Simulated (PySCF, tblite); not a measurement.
# C₅H₅I₂−, a complex of two parts as drawn: infrared bands, NMR shifts and interaction energy, part 2 of 3

tblite 0.8.0 and PySCF 2.14.0. Atoms count from 0, parts from 1. The steps go on from the part before.

### Step 5. Interaction energy: PBE0-D3(BJ)/def2-SVPD

Job settings and geometry (Å):

```
{"job": {"kind": "inter", "xc": "PBE0", "basis": "def2-SVPD", "disp": "d3bj", "pairs": false}, "charge": -1, "multiplicity": 1, "parts": [{"atoms": "0-9", "charge": -1, "multiplicity": 1}, {"atoms": "10-11", "charge": 0, "multiplicity": 1}]}
C      1.093538     0.230979    -0.336166
C      0.650282    -1.119091    -0.039855
C     -0.742171    -0.979183     0.346471
C     -1.115036     0.310886     0.161131
C      0.026072     1.062979    -0.262904
H      2.098396     0.482944    -0.634759
H      1.299894    -1.798862     0.500297
H     -1.366114    -1.803628     0.653716
H     -2.104641     0.719937     0.292739
H      0.015723     2.116846    -0.492651
I      0.566832    -2.137411    -2.070779
I      0.593323    -3.692813    -4.764106
```

With the program's defaults for keys left out, this is: PBE0-D3(BJ)/def2-SVPD interaction energy, counterpoise and uncorrected, gas phase.

What it wrote:

```text
part 1, own basis, geometry of the cluster
coarse grid: 8536 points
cycle   1  E = -192.9991939113  dE =  7.995e-01  |g| = 5.917e-01  |ddm| = 5.844e+00
cycle   2  E = -192.8914365887  dE =  1.078e-01  |g| = 8.912e-01  |ddm| = 3.997e+00
cycle   3  E = -193.1134085873  dE = -2.220e-01  |g| = 2.365e-02  |ddm| = 2.496e+00
cycle   4  E = -193.1135198250  dE = -1.112e-04  |g| = 8.386e-03  |ddm| = 1.189e-01
cycle   5  E = -193.1135294151  dE = -9.590e-06  |g| = 5.471e-03  |ddm| = 3.064e-02
cycle   6  E = -193.1135378282  dE = -8.413e-06  |g| = 4.461e-04  |ddm| = 1.283e-02
final grid: 82904 points
cycle   7  E = -193.1437841375  dE = -1.841e-05  |g| = 6.781e-03  |ddm| = 1.171e-01
cycle   8  E = -193.1437741537  dE =  9.984e-06  |g| = 9.188e-03  |ddm| = 3.403e-02
cycle   9  E = -193.1437973276  dE = -2.317e-05  |g| = 4.673e-04  |ddm| = 1.817e-02
cycle  10  E = -193.1437973642  dE = -3.657e-08  |g| = 3.015e-04  |ddm| = 1.723e-03
cycle  11  E = -193.1437973898  dE = -2.565e-08  |g| = 2.485e-05  |ddm| = 7.411e-04
cycle  12  E = -193.1437973900  dE = -1.787e-10  |g| = 4.849e-06  |ddm| = 1.790e-04
converged SCF energy = -193.1437973900

part 2, own basis, geometry of the cluster
coarse grid: 16056 points
cycle   1  E = -593.3451634068  dE = -6.121e+01  |g| = 3.728e+00  |ddm| = 1.228e+01
cycle   2  E = -594.2478585435  dE = -9.027e-01  |g| = 2.445e+00  |ddm| = 9.908e+00
cycle   3  E = -595.3709709031  dE = -1.123e+00  |g| = 3.615e-01  |ddm| = 3.516e+00
cycle   4  E = -595.4063426583  dE = -3.537e-02  |g| = 1.754e-01  |ddm| = 7.736e-01
cycle   5  E = -595.4174807976  dE = -1.114e-02  |g| = 1.472e-02  |ddm| = 2.178e-01
cycle   6  E = -595.4175444668  dE = -6.367e-05  |g| = 7.393e-04  |ddm| = 2.568e-02
cycle   7  E = -595.4175446512  dE = -1.843e-07  |g| = 5.575e-05  |ddm| = 1.399e-03
final grid: 28088 points
cycle   8  E = -595.4176013741  dE = -1.542e-08  |g| = 5.385e-05  |ddm| = 4.519e-04
cycle   9  E = -595.4176013742  dE = -5.844e-11  |g| = 5.247e-05  |ddm| = 1.501e-04
cycle  10  E = -595.4176013751  dE = -9.595e-10  |g| = 3.054e-06  |ddm| = 6.784e-05
converged SCF energy = -595.4176013751

part 1, own basis, relaxed alone
coarse grid: 8536 points
cycle   1  E = -193.0068782079  dE =  8.605e-01  |g| = 6.153e-01  |ddm| = 6.600e+00
cycle   2  E = -192.8840645662  dE =  1.228e-01  |g| = 9.392e-01  |ddm| = 2.217e+00
cycle   3  E = -193.1284326621  dE = -2.444e-01  |g| = 2.305e-02  |ddm| = 1.171e+00
cycle   4  E = -193.1285402894  dE = -1.076e-04  |g| = 6.737e-03  |ddm| = 1.232e-01
cycle   5  E = -193.1285518032  dE = -1.151e-05  |g| = 4.734e-04  |ddm| = 3.104e-02
cycle   6  E = -193.1285517879  dE =  1.534e-08  |g| = 5.263e-04  |ddm| = 2.341e-03
final grid: 82904 points
cycle   7  E = -193.1578112755  dE = -1.718e-05  |g| = 6.742e-03  |ddm| = 1.513e-01
cycle   8  E = -193.1578015513  dE =  9.724e-06  |g| = 9.112e-03  |ddm| = 2.280e-02
cycle   9  E = -193.1578242433  dE = -2.269e-05  |g| = 2.516e-04  |ddm| = 1.250e-02
cycle  10  E = -193.1578242533  dE = -9.967e-09  |g| = 1.589e-04  |ddm| = 1.102e-03
cycle  11  E = -193.1578242599  dE = -6.637e-09  |g| = 4.625e-05  |ddm| = 4.766e-04
cycle  12  E = -193.1578242605  dE = -5.934e-10  |g| = 1.052e-06  |ddm| = 1.439e-04
converged SCF energy = -193.1578242605

part 2, own basis, relaxed alone
coarse grid: 16056 points
cycle   1  E = -593.3207879757  dE = -6.114e+01  |g| = 3.748e+00  |ddm| = 1.263e+01
cycle   2  E = -593.9703322589  dE = -6.495e-01  |g| = 2.620e+00  |ddm| = 1.046e+01
cycle   3  E = -595.3641753049  dE = -1.394e+00  |g| = 4.616e-01  |ddm| = 3.911e+00
cycle   4  E = -595.4281949096  dE = -6.402e-02  |g| = 1.816e-01  |ddm| = 9.332e-01
cycle   5  E = -595.4395013170  dE = -1.131e-02  |g| = 1.764e-02  |ddm| = 2.365e-01
cycle   6  E = -595.4395868279  dE = -8.551e-05  |g| = 9.508e-04  |ddm| = 3.309e-02
cycle   7  E = -595.4395871674  dE = -3.394e-07  |g| = 7.638e-05  |ddm| = 1.554e-03
final grid: 28088 points
cycle   8  E = -595.4395580323  dE = -1.887e-09  |g| = 6.546e-05  |ddm| = 3.229e-04
cycle   9  E = -595.4395580323  dE = -1.614e-11  |g| = 6.469e-05  |ddm| = 1.774e-04
cycle  10  E = -595.4395580337  dE = -1.360e-09  |g| = 2.530e-06  |ddm| = 8.649e-05
cycle  11  E = -595.4395580337  dE = -1.705e-12  |g| = 2.333e-07  |ddm| = 4.538e-06
converged SCF energy = -595.4395580337

cluster
final grid: 110992 points
cycle   1  E = -788.5686162611  dE = -9.297e-02  |g| = 4.870e-01  |ddm| = 4.649e+00
cycle   2  E = -788.0284010875  dE =  5.402e-01  |g| = 1.220e+00  |ddm| = 3.550e+00
cycle   3  E = -788.6697878206  dE = -6.414e-01  |g| = 1.212e-01  |ddm| = 2.685e+00
cycle   4  E = -788.6713639622  dE = -1.576e-03  |g| = 1.015e-01  |ddm| = 6.768e-01
cycle   5  E = -788.6744598816  dE = -3.096e-03  |g| = 2.899e-02  |ddm| = 2.901e-01
cycle   6  E = -788.6746926075  dE = -2.327e-04  |g| = 7.166e-03  |ddm| = 7.790e-02
cycle   7  E = -788.6747091322  dE = -1.652e-05  |g| = 1.707e-03  |ddm| = 1.765e-02
cycle   8  E = -788.6747100064  dE = -8.742e-07  |g| = 7.409e-04  |ddm| = 6.315e-03
cycle   9  E = -788.6747102513  dE = -2.449e-07  |g| = 1.990e-04  |ddm| = 1.586e-03
cycle  10  E = -788.6747102668  dE = -1.551e-08  |g| = 8.154e-05  |ddm| = 8.435e-04
cycle  11  E = -788.6747102690  dE = -2.136e-09  |g| = 2.414e-05  |ddm| = 2.826e-04
cycle  12  E = -788.6747102692  dE = -2.176e-10  |g| = 3.279e-06  |ddm| = 5.889e-05
converged SCF energy = -788.6747102692

part 1 in the basis of the cluster
final grid: 110992 points
cycle   1  E = -193.1467918577  dE = -2.994e-03  |g| = 9.437e-03  |ddm| = 2.364e+00
cycle   2  E = -193.1468537828  dE = -6.193e-05  |g| = 8.476e-03  |ddm| = 2.217e-01
cycle   3  E = -193.1468751819  dE = -2.140e-05  |g| = 2.492e-03  |ddm| = 3.935e-02
cycle   4  E = -193.1468776995  dE = -2.518e-06  |g| = 4.143e-04  |ddm| = 1.813e-02
cycle   5  E = -193.1468777472  dE = -4.762e-08  |g| = 2.926e-04  |ddm| = 2.545e-03
cycle   6  E = -193.1468777733  dE = -2.610e-08  |g| = 4.618e-05  |ddm| = 8.637e-04
cycle   7  E = -193.1468777744  dE = -1.113e-09  |g| = 1.633e-05  |ddm| = 4.245e-04
cycle   8  E = -193.1468777745  dE = -8.276e-11  |g| = 3.981e-06  |ddm| = 7.840e-05
converged SCF energy = -193.1468777745

part 2 in the basis of the cluster
final grid: 110992 points
cycle   1  E = -595.4186542207  dE = -1.079e-03  |g| = 3.562e-03  |ddm| = 1.626e+00
cycle   2  E = -595.4186563294  dE = -2.109e-06  |g| = 2.262e-03  |ddm| = 5.526e-02
cycle   3  E = -595.4186567093  dE = -3.799e-07  |g| = 2.132e-03  |ddm| = 9.869e-03
cycle   4  E = -595.4186586562  dE = -1.947e-06  |g| = 4.467e-04  |ddm| = 4.344e-03
cycle   5  E = -595.4186587288  dE = -7.257e-08  |g| = 1.057e-04  |ddm| = 1.225e-03
cycle   6  E = -595.4186587343  dE = -5.508e-09  |g| = 1.136e-05  |ddm| = 2.824e-04
cycle   7  E = -595.4186587344  dE = -1.116e-10  |g| = 4.366e-06  |ddm| = 8.088e-05
converged SCF energy = -595.4186587344

Interaction energy (kcal/mol)
  counterpoise      -71.132
  uncorrected       -73.745
  dispersion part    -2.625
  deformation        22.585
  binding           -48.547

Decomposition of the uncorrected value (kcal/mol)
  electrostatic    -109.152
  Pauli             162.949
  orbital          -124.917
  dispersion         -2.625

Charge of each part in the cluster: -0.444 -0.556
```

Run time: 2.9 min. Hardware: 1 thread of Intel Xeon at 2.50GHz, shared host; peak memory 0.62 GiB.

Contacts at this geometry (a selection, picked against the atoms' radii; other short pairs can be missing):

```csv
atoms,distance (Å),kind (by distance and angle),angle (°)
C1···I10,2.27,bonding distance,–
```

The decomposition goes in steps from the parts' own densities: electrostatics between them unchanged, then the rise on making their orbitals orthogonal (called Pauli here; it holds the exchange-correlation between the parts too, so it can be small or negative at long range), then orbital relaxation, then the dispersion term. Charges of the parts share the cluster's density out in proportion to the parts' own densities.

The SCF energies in the log hold no dispersion term; the tabulated energies do.

The parts:

```csv
part,SMILES,deformation (kcal/mol),HOMO alone (eV),charge in the cluster (e)
1,c1cc[cH-]c1,8.77,0.06,-0.444
2,II,13.82,-7.40,-0.556
```

At this geometry C1 and I10 of different parts are bonded (2.27 Å), so this energy is mostly that of cutting a chemical bond between strained fragments, not an intermolecular interaction.

### Step 6. Counterpoise and decomposition: M06-L/def2-SVP

Settings changed since step 5:

```diff
@@ -1,2 +1,2 @@
-{"job": {"kind": "inter", "xc": "PBE0", "basis": "def2-SVPD", "disp": "d3bj", "pairs": false}, "charge": -1, "multiplicity": 1, "parts": [{"atoms": "0-9", "charge": -1, "multiplicity": 1}, {"atoms": "10-11", "charge": 0, "multiplicity": 1}]}
+{"job": {"kind": "inter", "xc": "M06-L", "basis": "def2-SVP"}, "charge": -1, "multiplicity": 1, "parts": [{"atoms": "0-9", "charge": -1, "multiplicity": 1}, {"atoms": "10-11", "charge": 0, "multiplicity": 1}]}
 C      1.093538     0.230979    -0.336166
```

With the program's defaults for keys left out, this is: M06-L/def2-SVP interaction energy, counterpoise and uncorrected, gas phase.

What it wrote:

```text
part 1, own basis, geometry of the cluster
coarse grid: 38264 points
cycle   1  E = -193.1861571033  dE =  6.585e-01  |g| = 6.850e-01  |ddm| = 3.545e+00
cycle   2  E = -193.0050522831  dE =  1.811e-01  |g| = 1.107e+00  |ddm| = 2.569e+00
cycle   3  E = -193.3326674318  dE = -3.276e-01  |g| = 4.053e-02  |ddm| = 1.679e+00
cycle   4  E = -193.3328916474  dE = -2.242e-04  |g| = 2.754e-02  |ddm| = 1.475e-01
cycle   5  E = -193.3329462794  dE = -5.463e-05  |g| = 2.408e-02  |ddm| = 6.929e-02
cycle   6  E = -193.3331194921  dE = -1.732e-04  |g| = 1.239e-03  |ddm| = 3.220e-02
cycle   7  E = -193.3331197098  dE = -2.177e-07  |g| = 8.382e-04  |ddm| = 2.999e-03
final grid: 82904 points
cycle   8  E = -193.3328108636  dE = -1.154e-06  |g| = 1.537e-03  |ddm| = 8.721e-03
cycle   9  E = -193.3328095143  dE =  1.349e-06  |g| = 2.705e-03  |ddm| = 4.431e-03
cycle  10  E = -193.3328114945  dE = -1.980e-06  |g| = 2.590e-04  |ddm| = 2.960e-03
cycle  11  E = -193.3328115097  dE = -1.514e-08  |g| = 1.106e-04  |ddm| = 4.672e-04
cycle  12  E = -193.3328115132  dE = -3.483e-09  |g| = 2.307e-05  |ddm| = 1.778e-04
cycle  13  E = -193.3328115133  dE = -1.153e-10  |g| = 1.209e-05  |ddm| = 4.438e-05
converged SCF energy = -193.3328115133

part 2, own basis, geometry of the cluster
coarse grid: 16056 points
cycle   1  E = -593.7069530054  dE = -6.046e+01  |g| = 3.330e+00  |ddm| = 1.141e+01
cycle   2  E = -594.6657248291  dE = -9.588e-01  |g| = 2.489e+00  |ddm| = 9.092e+00
cycle   3  E = -595.7142834748  dE = -1.049e+00  |g| = 2.386e-01  |ddm| = 3.432e+00
cycle   4  E = -595.7264853155  dE = -1.220e-02  |g| = 1.566e-01  |ddm| = 5.669e-01
cycle   5  E = -595.7353075438  dE = -8.822e-03  |g| = 1.374e-02  |ddm| = 1.991e-01
cycle   6  E = -595.7353675791  dE = -6.004e-05  |g| = 7.477e-04  |ddm| = 3.391e-02
cycle   7  E = -595.7353677780  dE = -1.989e-07  |g| = 3.162e-05  |ddm| = 1.432e-03
final grid: 28088 points
cycle   8  E = -595.7361718399  dE = -4.204e-07  |g| = 1.484e-04  |ddm| = 2.348e-03
cycle   9  E = -595.7361718451  dE = -5.230e-09  |g| = 1.004e-04  |ddm| = 5.815e-04
cycle  10  E = -595.7361718480  dE = -2.840e-09  |g| = 1.324e-05  |ddm| = 2.146e-04
cycle  11  E = -595.7361718480  dE = -1.842e-11  |g| = 4.182e-06  |ddm| = 1.472e-05
converged SCF energy = -595.7361718480

part 1, own basis, relaxed alone
coarse grid: 38264 points
cycle   1  E = -193.1902180392  dE =  7.145e-01  |g| = 7.094e-01  |ddm| = 3.595e+00
cycle   2  E = -192.9857890967  dE =  2.044e-01  |g| = 1.164e+00  |ddm| = 2.583e+00
cycle   3  E = -193.3462682199  dE = -3.605e-01  |g| = 3.851e-02  |ddm| = 1.678e+00
cycle   4  E = -193.3466399894  dE = -3.718e-04  |g| = 1.068e-02  |ddm| = 1.479e-01
cycle   5  E = -193.3466672851  dE = -2.730e-05  |g| = 1.275e-03  |ddm| = 1.728e-02
cycle   6  E = -193.3466670141  dE =  2.711e-07  |g| = 1.552e-03  |ddm| = 3.741e-03
final grid: 82904 points
cycle   7  E = -193.3464496315  dE =  1.348e-06  |g| = 3.825e-03  |ddm| = 1.149e-02
cycle   8  E = -193.3464329383  dE =  1.669e-05  |g| = 8.445e-03  |ddm| = 1.673e-02
cycle   9  E = -193.3464540342  dE = -2.110e-05  |g| = 1.252e-04  |ddm| = 1.139e-02
cycle  10  E = -193.3464540376  dE = -3.372e-09  |g| = 7.774e-05  |ddm| = 2.778e-04
cycle  11  E = -193.3464540391  dE = -1.451e-09  |g| = 2.149e-05  |ddm| = 9.660e-05
cycle  12  E = -193.3464540392  dE = -1.351e-10  |g| = 4.203e-06  |ddm| = 4.011e-05
converged SCF energy = -193.3464540392

part 2, own basis, relaxed alone
coarse grid: 16056 points
cycle   1  E = -593.6610371862  dE = -6.038e+01  |g| = 3.360e+00  |ddm| = 1.157e+01
cycle   2  E = -594.4337207886  dE = -7.727e-01  |g| = 2.640e+00  |ddm| = 9.464e+00
cycle   3  E = -595.7146817313  dE = -1.281e+00  |g| = 3.077e-01  |ddm| = 3.747e+00
cycle   4  E = -595.7389237964  dE = -2.424e-02  |g| = 1.689e-01  |ddm| = 6.775e-01
cycle   5  E = -595.7488747695  dE = -9.951e-03  |g| = 1.316e-02  |ddm| = 2.096e-01
cycle   6  E = -595.7489272480  dE = -5.248e-05  |g| = 8.169e-04  |ddm| = 3.540e-02
cycle   7  E = -595.7489274821  dE = -2.341e-07  |g| = 2.407e-05  |ddm| = 1.560e-03
final grid: 28088 points
cycle   8  E = -595.7497911027  dE = -5.573e-07  |g| = 2.391e-04  |ddm| = 2.970e-03
cycle   9  E = -595.7497911090  dE = -6.265e-09  |g| = 2.216e-04  |ddm| = 1.035e-03
cycle  10  E = -595.7497911226  dE = -1.360e-08  |g| = 2.642e-05  |ddm| = 4.035e-04
cycle  11  E = -595.7497911228  dE = -1.839e-10  |g| = 1.343e-05  |ddm| = 5.545e-05
converged SCF energy = -595.7497911228

cluster
final grid: 110992 points
cycle   1  E = -788.9943098154  dE =  2.117e-04  |g| = 5.932e-01  |ddm| = 2.752e+00
cycle   2  E = -782.4792979782  dE =  6.515e+00  |g| = 3.062e+00  |ddm| = 6.276e+00
cycle   3  E = -789.1272458730  dE = -6.648e+00  |g| = 3.503e-01  |ddm| = 5.795e+00
cycle   4  E = -789.1475893715  dE = -2.034e-02  |g| = 2.458e-01  |ddm| = 1.023e+00
cycle   5  E = -789.1663999904  dE = -1.881e-02  |g| = 9.869e-02  |ddm| = 4.217e-01
cycle   6  E = -789.1696005621  dE = -3.201e-03  |g| = 3.218e-02  |ddm| = 1.542e-01
cycle   7  E = -789.1700098698  dE = -4.093e-04  |g| = 7.201e-03  |ddm| = 6.929e-02
cycle   8  E = -789.1700165285  dE = -6.659e-06  |g| = 4.343e-03  |ddm| = 1.521e-02
cycle   9  E = -789.1700249006  dE = -8.372e-06  |g| = 9.413e-04  |ddm| = 9.179e-03
cycle  10  E = -789.1700251949  dE = -2.943e-07  |g| = 1.879e-04  |ddm| = 2.048e-03
cycle  11  E = -789.1700252052  dE = -1.035e-08  |g| = 5.701e-05  |ddm| = 3.444e-04
cycle  12  E = -789.1700252066  dE = -1.356e-09  |g| = 1.768e-05  |ddm| = 1.531e-04
cycle  13  E = -789.1700252066  dE = -8.095e-11  |g| = 1.097e-05  |ddm| = 3.954e-05
converged SCF energy = -789.1700252066

part 1 in the basis of the cluster
final grid: 110992 points
cycle   1  E = -193.3353556780  dE = -2.552e-03  |g| = 2.220e-02  |ddm| = 3.154e-01
cycle   2  E = -193.3354715576  dE = -1.159e-04  |g| = 1.692e-02  |ddm| = 6.968e-02
cycle   3  E = -193.3355316463  dE = -6.009e-05  |g| = 1.059e-02  |ddm| = 3.357e-02
cycle   4  E = -193.3355553157  dE = -2.367e-05  |g| = 5.208e-03  |ddm| = 1.392e-02
cycle   5  E = -193.3355546494  dE =  6.663e-07  |g| = 5.438e-03  |ddm| = 1.292e-02
cycle   6  E = -193.3355622778  dE = -7.628e-06  |g| = 2.283e-03  |ddm| = 8.891e-03
cycle   7  E = -193.3355636473  dE = -1.369e-06  |g| = 8.349e-04  |ddm| = 3.463e-03
cycle   8  E = -193.3355638163  dE = -1.690e-07  |g| = 4.152e-04  |ddm| = 1.690e-03
cycle   9  E = -193.3355638568  dE = -4.046e-08  |g| = 2.740e-04  |ddm| = 8.591e-04
cycle  10  E = -193.3355638739  dE = -1.716e-08  |g| = 1.016e-04  |ddm| = 3.587e-04
cycle  11  E = -193.3355638774  dE = -3.488e-09  |g| = 2.507e-05  |ddm| = 1.741e-04
cycle  12  E = -193.3355638775  dE = -6.668e-11  |g| = 2.353e-05  |ddm| = 6.539e-05
converged SCF energy = -193.3355638775

part 2 in the basis of the cluster
final grid: 110992 points
cycle   1  E = -595.7369293020  dE = -7.795e-04  |g| = 7.072e-03  |ddm| = 3.560e-01
cycle   2  E = -595.7369094114  dE =  1.989e-05  |g| = 8.018e-03  |ddm| = 2.339e-02
cycle   3  E = -595.7369113382  dE = -1.927e-06  |g| = 7.969e-03  |ddm| = 2.737e-02
cycle   4  E = -595.7369433268  dE = -3.199e-05  |g| = 8.212e-04  |ddm| = 1.390e-02
cycle   5  E = -595.7369435256  dE = -1.988e-07  |g| = 3.241e-04  |ddm| = 1.670e-03
cycle   6  E = -595.7369435572  dE = -3.165e-08  |g| = 8.009e-05  |ddm| = 7.398e-04
cycle   7  E = -595.7369435599  dE = -2.690e-09  |g| = 1.462e-05  |ddm| = 1.590e-04
cycle   8  E = -595.7369435600  dE = -7.503e-11  |g| = 2.018e-06  |ddm| = 3.536e-05
converged SCF energy = -595.7369435600

Interaction energy (kcal/mol)
  counterpoise      -61.193
  uncorrected       -63.424
  dispersion part     0.000
  deformation        17.107
  binding           -44.086

Decomposition of the uncorrected value (kcal/mol)
  electrostatic     -96.590
  Pauli             143.297
  orbital          -110.130
  dispersion          0.000

Charge of each part in the cluster: -0.470 -0.530
```

Run time: 2.8 min. Hardware: 1 thread of Intel Xeon at 2.50GHz, shared host; peak memory 0.52 GiB.

Counterpoise interaction energy: -61.19 kcal/mol.

At this geometry C1 and I10 of different parts are bonded (2.27 Å), so this energy is that of a chemical bond rather than of a weak contact.

(Part 2 of 3 ends here.)
